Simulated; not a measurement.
# AlSbN2: the cost of one run

Method: DFT PBE, scalar-relativistic, plane waves, PAW.

2 further runs of the same task are left out: 2 set aside as unsound or not needed.

## Step 1: Starting point

Symmetry: P-4m2, No. 115, tetragonal system. Conventional cell: a = 3.168 Å, b = 3.168 Å, c = 4.463 Å, α = 90.00°, β = 90.00°, γ = 90.00°. Around Al (site symmetry -4m2) lie 4 N at 1.91 Å. Around Ga (site symmetry -4m2) lie 4 N at 1.97 Å. N (site symmetry 2mm) has 2 Al at 1.91 Å and 2 Ga at 1.97 Å as nearest neighbours.

Coordinates:

```xyz
4
Lattice="3.1683 0.0000 0.0000 0.0000 3.1683 0.0000 0.0000 0.0000 4.4631" Properties=species:S:1:pos:R:3 pbc="T T T"
Al    1.5841    1.5841    2.2316
Ga    0.0000    0.0000    0.0000
N     1.5841    0.0000    3.2950
N     0.0000    1.5841    1.1681
```

It goes back to an entry of the Materials Project, which need not be the stable form.

This cell was relaxed beforehand with the same method: volume 11.20 Å³/atom, gap on the mesh 2.65 eV.

## Step 2: Swap Ga → Sb

AlSbN2 starts from the relaxed positions of AlGaN2, with all lengths scaled by 1.028, a guess from tabulated radii.

## Step 3: Quick check of gap, pressure and forces (AlSbN2)

The input, input.yaml:

```yaml
crystal:
  lattice:
    - [3.2568086698, 0.0, 0.0]
    - [0.0, 3.2568086698, 0.0]
    - [0.0, 0.0, 4.5878600835]
  atoms:
    - { symbol: Al, position: [0.5, 0.5, 0.5] }
    - { symbol: Sb, position: [0.0, 0.0, 0.0] }
    - { symbol: "N", position: [0.5, 0.0, 0.7382749178] }
    - { symbol: "N", position: [0.0, 0.5, 0.2617250822] }
basis:
  ecutwfc: 420
kpoints:
  mp_grid: { grid: [6, 6, 4] }
hamiltonian:
  xc: pbe
scf:
  occupations: { method: gaussian, width: 0.1 }
output:
  forces: true
  stress: true
  eigenvalues: true
```

Command:

```console
$ dft run input.yaml --threads 1 --pin off --max-ram 2560MiB --backend cpu --events-out ev --progress --plain --runs-dir out
```

What time and memory should one allow on 1 thread of Intel Xeon Platinum 8488C (Sapphire Rapids), shared host?

About 1.7 s, with a peak of 0.39 GiB.
